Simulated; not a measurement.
# NiSn2Pt2 (element-swapped structure): how the settings move a relaxation, part 2 of 2

Aim: see which settings change the result for NiSn2Pt2 (element-swapped structure), by how much, and at what cost.

Reference level DFT r2SCAN, plane waves, PAW, scalar-relativistic, no spin polarisation. The steps go on from the part before.

### 6 Changed: occupations.width 0.005, hubbard.sites [{species: Ni, l: d, u_eff: 1.0}], hubbard.double_counting fll

input.yaml

```yaml
crystal:
  lattice:
    - [0.0, 4.321678, 0.0]
    - [4.321678, 0.0, 0.0]
    - [2.160839, 2.160839, -4.981336]
  atoms:
    - { symbol: Sn, position: [0.375, 0.375, 0.25] }
    - { symbol: Sn, position: [0.625, 0.625, 0.75] }
    - { symbol: Ni, position: [0.0, 0.0, 0.0] }
    - { symbol: Pt, position: [0.75, 0.25, 0.5] }
    - { symbol: Pt, position: [0.25, 0.75, 0.5] }
  symmetry: { tolerance: 0.0003 }
kpoints:
  mp_grid: { grid: [5, 5, 5], shift: [0, 0, 0] }
magnetization:
  spin_polarized: false
scf:
  occupations: { method: methfessel_paxton, width: 0.005 }
hamiltonian:
  pseudopotentials: { kind: paw }
  xc: r2scan
  hubbard: { sites: [{ species: Ni, l: d, u_eff: 1.0 }], double_counting: fll }
basis:
  ecutwfc: 500
output:
  forces: true
  stress: true
  eigenvalues: true
relax:
  max_steps: 40
  cell: {}
```

Command:

```sh
> dft run input.yaml --threads 1 --pin off --max-ram 2560MiB --backend cpu --events-out ev --progress --plain --runs-dir out
```

The program printed:

```text
Warning: RAYON_NUM_THREADS=1 ignored (pool sized by the plan → 1); use --threads N
Sn: projections on atomic orbitals take those of the free atom [Kr] 4d10 5s2 5p2, of charge +0.00 (hamiltonian.pseudopotentials.projection_atoms); the dataset's partial waves leave at most 5.0e-6 of an orbital's norm unspanned inside its sphere
Ni: projections on atomic orbitals take those of the free atom [Ne] 3s2 3p6 3d8 4s2, of charge +0.00 (hamiltonian.pseudopotentials.projection_atoms); the dataset's partial waves leave at most 1.6e-6 of an orbital's norm unspanned inside its sphere
Pt: projections on atomic orbitals take those of the free atom [Kr 4d10 4f14] 5s2 5p6 5d9 6s1, of charge +0.00 (hamiltonian.pseudopotentials.projection_atoms); the dataset's partial waves leave at most 9.1e-5 of an orbital's norm unspanned inside its sphere
Engine: dft, x86_64-unknown-linux-gnu
Pseudopotentials: kind: paw
Pseudopotential: Sn, paw, valence charge 14, recommended cutoff 500 eV (meta_gga), Sn.paw
Pseudopotential: Ni, paw, valence charge 18, recommended cutoff 500 eV (meta_gga), Ni.paw
Pseudopotential: Pt, paw, valence charge 18, recommended cutoff 500 eV (meta_gga), Pt.paw
Functional definition: r2SCAN
  parameter k0 = 0.174
  parameter k1 = 0.065
  parameter a1 = 4.9479
  exchange = r2scan_x(k0 = k0, k1 = k1, a1 = a1)
  correlation = r2scan_c
Crystal: 5 atoms, lattice volume = 93.036 Å³
Basis set: ecut = 500 eV, 2363 PW (Γ), exchange–correlation on 128×128×180 points (64 copies of the dense FFT grid, shifted against one another)
Bands: 50, of which v1, the nominal top of the filled ones, is band 41 counted from 1 (40 counted from 0)
Symmetry: 16 space group operations
Space group: I4/mmm (ITA 139), of the structure as read, at distance tolerance 1.4e-3 Å
k-points: 18 of 125
Non-local potential: Sn, projectors of the file, l = 0: 2, l = 1: 2, l = 2: 2, l = 3: 2
Non-local potential: Ni, projectors of the file, l = 0: 3, l = 1: 2, l = 2: 3, l = 3: 1
Non-local potential: Pt, projectors of the file, l = 0: 3, l = 1: 2, l = 2: 2, l = 3: 1
PAW form: soft (Blöchl's): semilocal exchange-correlation on the pseudo side does not see the compensation charge
PAW frozen core: Sn, regenerated for the run's functional (the file was generated under x = pbe(κ = 0.804, μ = 0.2195149727645171), c = pbe(β = 0.06672455060314922))
PAW frozen core: Ni, regenerated for the run's functional (the file was generated under x = pbe(κ = 0.804, μ = 0.2195149727645171), c = pbe(β = 0.06672455060314922))
PAW frozen core: Pt, regenerated for the run's functional (the file was generated under x = pbe(κ = 0.804, μ = 0.2195149727645171), c = pbe(β = 0.06672455060314922))
PAW one-centre angular grid: Sn, 590 points (default); XC on 249 of its mesh's 2787 points in the sphere
PAW one-centre angular grid: Ni, 590 points (default); XC on 160 Gauss nodes
PAW one-centre angular grid: Pt, 590 points (default); XC on 160 Gauss nodes
Initial density: superposition of atomic densities (chi_scale 0.1, normalization cell, long waves of neutral atoms under a Hubbard term (reshape's long-wave potential 0.01 eV rms, cloud 2.75 Å wide))
Initial wavefunctions: pseudopotential atomic-orbital guess
Functional: x = r2scan, c = r2scan; τ floored in thin density (d = 2e-4 eV/Å³)
SCF iter   1: F=—  HF=-43002.450938 eV  |F-HF|=—  |Δ(HF+E_count)|=         —  Δρ=2.42e-1  dr2=5.79e1  dr2_τ=8.91e-1  ethr=3.10e-3  ⟨swp⟩=6.4  Hψ=3453  notcnv=0
preconditioner: auto → Resta (q_TF=auto, 2.671 Å⁻¹)  ε∞=4.6  [insulator: Δε(μ)=0.009 eV  Ē_g=15.397 eV  σ=0.005 eV  W_gap=0.82  n_scr=32 (ndim 8)  ℏωp=29.3 eV  f_vac=0.000  D(μ)=7.99/eV (n_scr^D=102)  ε∞_Penn≈4.6]
SCF iter   2: F=—  HF=-43007.227930 eV  |F-HF|=—  |Δ(HF+E_count)|=    4.78e0  S|Δr|=    0.00e0  Δρ=5.85e-1  dr2=2.84e2  dr2_τ=4.52e0  ethr=3.10e-3  ⟨swp⟩=4.0  Hψ=2133  notcnv=0  defer=60  recentre
SCF iter   3: F=—  HF=-42996.472357 eV  |F-HF|=—  |Δ(HF+E_count)|=    1.08e1  S|Δr|=    0.00e0  Δρ=1.64e-1  dr2=2.36e1  dr2_τ=2.04e-1  ethr=3.10e-3  ⟨swp⟩=4.0  Hψ=2363  notcnv=0  defer=63
SCF iter   4: F=—  HF=-42994.176611 eV  |F-HF|=—  |Δ(HF+E_count)|=    2.30e0  S|Δr|=    0.00e0  Δρ=9.79e-2  dr2=9.40e0  dr2_τ=9.14e-2  ethr=3.10e-3  ⟨swp⟩=2.3  Hψ=1278  notcnv=0  defer=63
SCF iter   5: F=—  HF=-42993.238603 eV  |F-HF|=—  |Δ(HF+E_count)|=   9.38e-1  S|Δr|=    0.00e0  Δρ=2.06e-2  dr2=3.67e-1  dr2_τ=8.81e-3  ethr=3.10e-3  ⟨swp⟩=2.2  Hψ=1188  notcnv=0  defer=60
SCF iter   6: F=—  HF=-42995.297019 eV  |F-HF|=—  |Δ(HF+E_count)|=    2.06e0  S|Δr|=    0.00e0  Δρ=2.29e-1  dr2=5.04e1  dr2_τ=4.30e-1  ethr=4.47e-4  ⟨swp⟩=3.7  Hψ=1580  notcnv=0  defer=56  recentre
SCF iter   7: F=—  HF=-42993.250214 eV  |F-HF|=—  |Δ(HF+E_count)|=    2.05e0  S|Δr|=    0.00e0  Δρ=2.13e-2  dr2=4.35e-1  dr2_τ=6.69e-3  ethr=4.47e-4  ⟨swp⟩=3.1  Hψ=1478  notcnv=0  defer=52
SCF iter   8: F=—  HF=-42993.237453 eV  |F-HF|=—  |Δ(HF+E_count)|=   1.28e-2  S|Δr|=    0.00e0  Δρ=7.44e-3  dr2=5.87e-2  dr2_τ=1.38e-3  ethr=4.47e-4  ⟨swp⟩=1.9  Hψ=1130  notcnv=0  defer=55
SCF iter   9: F=—  HF=-42993.240202 eV  |F-HF|=—  |Δ(HF+E_count)|=   2.75e-3  S|Δr|=    0.00e0  Δρ=9.08e-3  dr2=8.43e-2  dr2_τ=4.41e-4  ethr=7.16e-5  ⟨swp⟩=1.2  Hψ=845  notcnv=0  defer=58
SCF iter  10: F=—  HF=-42993.239337 eV  |F-HF|=—  |Δ(HF+E_count)|=   8.64e-4  S|Δr|=    0.00e0  Δρ=7.62e-3  dr2=5.92e-2  dr2_τ=3.42e-4  ethr=7.16e-5  ⟨swp⟩=1.0  Hψ=842  notcnv=0  defer=58
SCF iter  11: F=—  HF=-42993.236529 eV  |F-HF|=—  |Δ(HF+E_count)|=   2.81e-3  S|Δr|=    0.00e0  Δρ=3.50e-3  dr2=1.22e-2  dr2_τ=6.44e-5  ethr=7.16e-5  ⟨swp⟩=1.2  Hψ=856  notcnv=0  defer=58
SCF iter  12: F=—  HF=-42993.235868 eV  |F-HF|=—  |Δ(HF+E_count)|=   6.61e-4  S|Δr|=    0.00e0  Δρ=1.21e-3  dr2=1.46e-3  dr2_τ=1.08e-5  ethr=1.49e-5  ⟨swp⟩=1.8  Hψ=897  notcnv=0  defer=58
SCF iter  13: F=—  HF=-42993.235782 eV  |F-HF|=—  |Δ(HF+E_count)|=   8.61e-5  S|Δr|=    0.00e0  Δρ=9.84e-5  dr2=8.68e-6  dr2_τ=5.87e-8  ethr=1.79e-6  ⟨swp⟩=1.9  Hψ=919  notcnv=0  defer=58
SCF iter  14: F=—  HF=-42993.235793 eV  |F-HF|=—  |Δ(HF+E_count)|=   1.06e-5  S|Δr|=    0.00e0  Δρ=8.86e-6  dr2=8.47e-8  dr2_τ=1.70e-9  ethr=1.22e-10  ⟨swp⟩=11.7  Hψ=5423  notcnv=0
SCF iter  15: F=—  HF=-42993.235793 eV  |F-HF|=—  |Δ(HF+E_count)|=   5.20e-8  S|Δr|=    0.00e0  Δρ=2.29e-5  dr2=4.02e-7  dr2_τ=2.06e-9  ethr=1.03e-10  ⟨swp⟩=2.0  Hψ=1580  notcnv=0  recentre
SCF iter  16: F=—  HF=-42993.235793 eV  |F-HF|=—  |Δ(HF+E_count)|=   1.88e-8  S|Δr|=    0.00e0  Δρ=1.32e-5  dr2=1.47e-7  dr2_τ=6.70e-10  ethr=1.03e-10  ⟨swp⟩=2.0  Hψ=1580  notcnv=0
SCF iter  17: F=-42993.235793 eV  HF=-42993.235793 eV  |F-HF|=1.97e-8  |Δ(HF+E_count)|=   6.13e-9  S|Δr|=    0.00e0  Δρ=5.05e-6  dr2=2.21e-8  dr2_τ=1.29e-10  ethr=1.03e-10  ⟨swp⟩=3.5  Hψ=2461  notcnv=0
SCF 1 converged in 17 iterations: F = -42993.235793 eV  dr2 = 2.21e-8
relax step   1: F+E_penalty+E_count = -42993.23579265 eV  Δ(F+E_penalty+E_count) = +0.000e0 eV  max|allowed force component| = 5.485e-1 eV/Å  Δτ_max = 0.0000 Å  P = +19.377 GPa  Ω = 93.036 Å³  (17 SCF iters, dr2 threshold 1.00e-7 eV, accepted)
[... from here on, the SCF cycles and remarks between the steps are left out ...]
relax step   2: F+E_penalty+E_count = -42993.91939522 eV  Δ(F+E_penalty+E_count) = -6.836e-1 eV  max|allowed force component| = 3.663e-1 eV/Å  Δτ_max = 0.0075 Å  P = +1.515 GPa  Ω = 103.968 Å³  energy of the carried Pulay correction = -4.633e-3 eV  (11 SCF iters, dr2 threshold 5.00e-7 eV, accepted)
relax step   3: F+E_penalty+E_count = -42994.03556098 eV  Δ(F+E_penalty+E_count) = -1.162e-1 eV  max|allowed force component| = 3.551e-1 eV/Å  Δτ_max = 0.0103 Å  P = -0.224 GPa  Ω = 105.211 Å³  energy of the carried Pulay correction = -5.127e-3 eV  (12 SCF iters, dr2 threshold 5.00e-7 eV, accepted)
relax step   4: F+E_penalty+E_count = -42994.26150046 eV  Δ(F+E_penalty+E_count) = -2.259e-1 eV  max|allowed force component| = 5.101e-1 eV/Å  Δτ_max = 0.0441 Å  P = -1.633 GPa  Ω = 104.539 Å³  energy of the carried Pulay correction = -4.861e-3 eV  (13 SCF iters, dr2 threshold 5.00e-7 eV, accepted)
relax step   5: F+E_penalty+E_count = -42994.54993628 eV  Δ(F+E_penalty+E_count) = -2.884e-1 eV  max|allowed force component| = 3.402e-1 eV/Å  Δτ_max = 0.0474 Å  P = -2.480 GPa  Ω = 102.706 Å³  energy of the carried Pulay correction = -4.124e-3 eV  (13 SCF iters, dr2 threshold 5.00e-7 eV, accepted)
relax step   6: F+E_penalty+E_count = -42994.83221462 eV  Δ(F+E_penalty+E_count) = -2.823e-1 eV  max|allowed force component| = 1.198e-1 eV/Å  Δτ_max = 0.0420 Å  P = -2.511 GPa  Ω = 100.117 Å³  energy of the carried Pulay correction = -3.060e-3 eV  (12 SCF iters, dr2 threshold 5.00e-7 eV, accepted)
relax step   7: F+E_penalty+E_count = -42995.05801371 eV  Δ(F+E_penalty+E_count) = -2.258e-1 eV  max|allowed force component| = 1.088e-1 eV/Å  Δτ_max = 0.0403 Å  P = +1.037 GPa  Ω = 95.364 Å³  energy of the carried Pulay correction = -1.031e-3 eV  (11 SCF iters, dr2 threshold 5.00e-7 eV, accepted)
relax step   8: F+E_penalty+E_count = -42995.06496788 eV  Δ(F+E_penalty+E_count) = -6.954e-3 eV  max|allowed force component| = 3.297e-1 eV/Å  Δτ_max = 0.0089 Å  P = -1.161 GPa  Ω = 96.324 Å³  energy of the carried Pulay correction = -1.449e-3 eV  (8 SCF iters, dr2 threshold 5.00e-7 eV, accepted)
relax step   9: F+E_penalty+E_count = -42995.07136238 eV  Δ(F+E_penalty+E_count) = -6.395e-3 eV  max|allowed force component| = 6.134e-2 eV/Å  Δτ_max = 0.0077 Å  P = +0.174 GPa  Ω = 95.698 Å³  energy of the carried Pulay correction = -1.178e-3 eV  (7 SCF iters, dr2 threshold 5.00e-7 eV, accepted)
relax step  10: F+E_penalty+E_count = -42995.07161260 eV  Δ(F+E_penalty+E_count) = -2.502e-4 eV  max|allowed force component| = 6.153e-4 eV/Å  Δτ_max = 0.0022 Å  P = +0.019 GPa  Ω = 95.847 Å³  energy of the carried Pulay correction = -1.242e-3 eV  (6 SCF iters, dr2 threshold 3.02e-7 eV, accepted)
relax step  11: F+E_penalty+E_count = -42995.12900648 eV  Δ(F+E_penalty+E_count) = -5.739e-2 eV  max|allowed force component| = 2.877e-3 eV/Å  Δτ_max = 0.0000 Å  P = +0.821 GPa  Ω = 95.847 Å³  stress off target by 2.40e0 GPa  SCF on the basis re-selected at this cell (its energy is not comparable with the rows above)  (9 SCF iters)
relax step  12: F+E_penalty+E_count = -42995.13909601 eV  Δ(F+E_penalty+E_count) = -1.009e-2 eV  max|allowed force component| = 3.199e-2 eV/Å  Δτ_max = 0.0038 Å  P = +0.787 GPa  Ω = 95.753 Å³  energy of the carried Pulay correction = +6.024e-5 eV  (9 SCF iters, dr2 threshold 5.00e-7 eV, accepted)
relax step  13: F+E_penalty+E_count = -42995.14082288 eV  Δ(F+E_penalty+E_count) = -1.727e-3 eV  max|allowed force component| = 2.658e-3 eV/Å  Δτ_max = 0.0025 Å  P = +0.045 GPa  Ω = 96.345 Å³  energy of the carried Pulay correction = -1.690e-4 eV  (7 SCF iters, dr2 threshold 5.00e-7 eV, accepted)
relax step  14: F+E_penalty+E_count = -42995.14082928 eV  Δ(F+E_penalty+E_count) = -6.403e-6 eV  max|allowed force component| = 1.269e-3 eV/Å  Δτ_max = 0.0002 Å  P = -0.014 GPa  Ω = 96.392 Å³  energy of the carried Pulay correction = -1.890e-4 eV  (7 SCF iters, dr2 threshold 1.78e-8 eV, accepted)
relax step  15: F+E_penalty+E_count = -42995.14108127 eV  Δ(F+E_penalty+E_count) = -2.520e-4 eV  max|allowed force component| = 1.299e-3 eV/Å  Δτ_max = 0.0000 Å  P = -0.013 GPa  Ω = 96.392 Å³  stress off target by 2.41e-2 GPa  SCF on the basis re-selected at this cell (its energy is not comparable with the rows above)  (6 SCF iters)
basis re-selected at this cell: Δ(F+E_penalty+E_count) = -2.520e-4 eV, ΔP = +0.000 GPa vs the last step (what re-selecting the basis moved, of the pressure what is left beyond the Pulay correction that the steps carried, after the strain that the cell walked since its last selection, with what the two solves' SCF thresholds leave and, on support functions, any second-order correction that the steps lacked; it is no measure of the basis error at this ecutwfc). This SCF's stress stands 2.41e-2 GPa from its target on what of the cell is left free (relax.cell.stress_tol is 5.00e-2 GPa) and its largest allowed force component is 1.30e-3 eV/Å (relax.f_tol is 1.00e-2 eV/Å): within both
SCF converged after 6 iterations
Stability not checked: this state was not tested for a lower state beside it, because cold or Methfessel-Paxton smearing, or corrected tetrahedra, fill the levels in a way that the test cannot read (fill_not_monotonic; see scf.lower_state_search)
Free energy (F): -42995.141081 eV
Harris-Foulkes:  -42995.141081 eV  (|F-HF|=7.93e-10)
Internal energy: -42995.141015 eV  (E = F + TS)
E sigma→0 (E₀):  -42995.141065 eV
Entropy (-TS):   -0.000066 eV (-0.013 meV/atom)
Fermi energy:    15.031528 eV
--- Per-component energies (eV) ---
  E_band       = -984.734337
  E_kinetic    = 1941.086693
  E_local      = -9861.383636  (includes V_loc(G=0)·N_el)
  E_nonlocal   = 997.653462
  E_hartree    = 4398.970700
  E_xc         = -1325.164772
  E_vxc        = -997.293436  (∫ρ·V_xc dr)
  E_hubbard    = 0.417027  (on-site DFT+U / exact-exchange correction)
  E_vhub       = -3.691624  (the Hubbard potential's part of the band-sum identity)
  E_paw        = -28945.501861  (= ΣΔE_a)
  E_vpaw       = -1924.143774  (= ΣTr[D̂ρ^β])
  E_aug_tail   = 0.000543  (compensation charges beyond the density's cutoff)
  E_vtau       = 65.095907  (kinetic-family band-sum trace: ∫τ·v_τ [+ j·A + Jᵃ·Aᵃ] dr)
  E_ewald      = -10201.926754
  E_core_change = 0.707582  (= ΣΔE_core)
  E_smearing   = -0.000066  (= −TS)
  E_closure    = 0.000000  (closes the sum)
  Σ components = -42995.141081   (vs F -42995.141081, Δ=0.00e0)
--- Forces (eV/Å), atoms counted from 1 ---
  atom   1  Sn     0.00000000     0.00000000    -0.00129914
  atom   2  Sn     0.00000000     0.00000000     0.00129914
  atom   3  Ni     0.00000000    -0.00000000     0.00000000
  atom   4  Pt     0.00000000     0.00000000     0.00000000
  atom   5  Pt     0.00000000     0.00000000    -0.00000000
  max |Σ_I F_I| component: 5.42e-18 eV/Å
--- Stress (GPa, compression-positive) ---
       -0.024137      -0.000000       0.000000
       -0.000000      -0.024137       0.000000
        0.000000       0.000000       0.007933
  P = ⅓ Tr σ = -0.0134 GPa (-0.134 kbar)
--- Band table (eV; the first three rows and the last of 18) ---
  k-point 0: bands = ["-90.3906", "-85.1865", "-85.1480", "-49.4381", "-49.4381", "-49.2238", "-39.0042", "-39.0042", "-38.8809", "-38.8069", "-38.6708", "-38.6708", "-7.4229", "-7.2875", "-7.2875", "-7.2240", "-7.2184", "-7.1664", "-7.1463", "-7.1386", "-7.1386", "-7.0541", "3.7917", "6.8025", "7.5757", "9.3036", "9.6732", "10.3420", "10.3420", "11.1963", "12.6238", "13.1690", "13.1690", "13.4298", "13.9039", "13.9039", "14.0890", "14.2854", "14.6109", "16.3014", "17.3586", "17.3586", "17.3877", "17.3877", "18.3794", "19.2289", "21.0095", "22.2224", "22.4392", "22.6994"]
[... 3 lines left out ...]
Occupation matrices written to <dir>
--- Relaxed structure (13 steps of the walk, 13 accepted, 2 SCFs on fresh bases) ---
  F+E_penalty+E_count = -42995.14108127 eV   max|allowed force component| = 1.299e-3 eV/Å   (the final SCF, on the basis selected at the relaxed cell)
  cell:  # Å, volume = 96.3916 Å³
    - [0.0, 3.8130558411148363, 0.0]
    - [3.813055841114836, 0.0, 0.0]
    - [1.906527920557418, 1.9065279205574182, -6.629684091047671]
  atoms:
    - { symbol: Sn, position: [0.3942578902581141, 0.3942578902581141, 0.21148421948377183] }
    - { symbol: Sn, position: [0.6057421097418858, 0.6057421097418858, 0.7885157805162283] }
    - { symbol: Ni, position: [-5.565309798555875e-35, -2.408738925787573e-34, 7.732583966980891e-35] }
    - { symbol: Pt, position: [0.75, 0.25, 0.5] }
    - { symbol: Pt, position: [0.25, 0.75, 0.5] }
```

Wall time 4 min (1 thread of Intel Xeon Platinum 8259CL at 2.50GHz (Skylake/Cascade Lake), shared host); peak memory 0.8 GiB.

Changing the smearing and Hubbard U moves the energy by +85.1 meV/atom (σ→0 values). The U term adds an energy of its own, so the shift says nothing about which run is better. Cost: 148 SCF cycles against 153, 4 min against 5.9 min.

### 7 All runs together

This closing draws on all 2 parts.

```
                                                                                                     run     ending                                               energy change  pressure (GPa)  gap (eV)  force (eV/Å)  cycles     time
                                                                                               reference  converged                                                           0             0.0      0.00          0.00     153  5.9 min
                                                                                        1: accuracy high  converged                                                0.0 meV/atom             0.0      0.00          0.00     155  4.9 min
                                                                               2: mp_grid.grid [2, 2, 2]  converged                                              -34.2 meV/atom             0.0      0.00          0.00     229  2.3 min
                                           3: occupations.method tetrahedron_uncorrected, width left out  converged                                        +35.8 meV/atom (σ→0)             0.0      0.00          0.00     161  3.5 min
4: occupations.width 0.005, hubbard.sites [{species: Ni, l: d, u_eff: 1.0}], hubbard.double_counting fll  converged  +85.1 meV/atom (σ→0) (U changed: no physical gain or loss)             0.0      0.00          0.00     148    4 min
```

What this shows: A changed U is a change of model: its shifts are not errors of convergence. Of the variants the dearest is «accuracy high» (4.9 min), the cheapest «mp_grid.grid [2, 2, 2]» (2.3 min), on a shared host.

The reference is no final answer either: it has no spin polarisation, so a magnetic state may lie lower; its mesh is coarse for a cell with so small a gap or none.
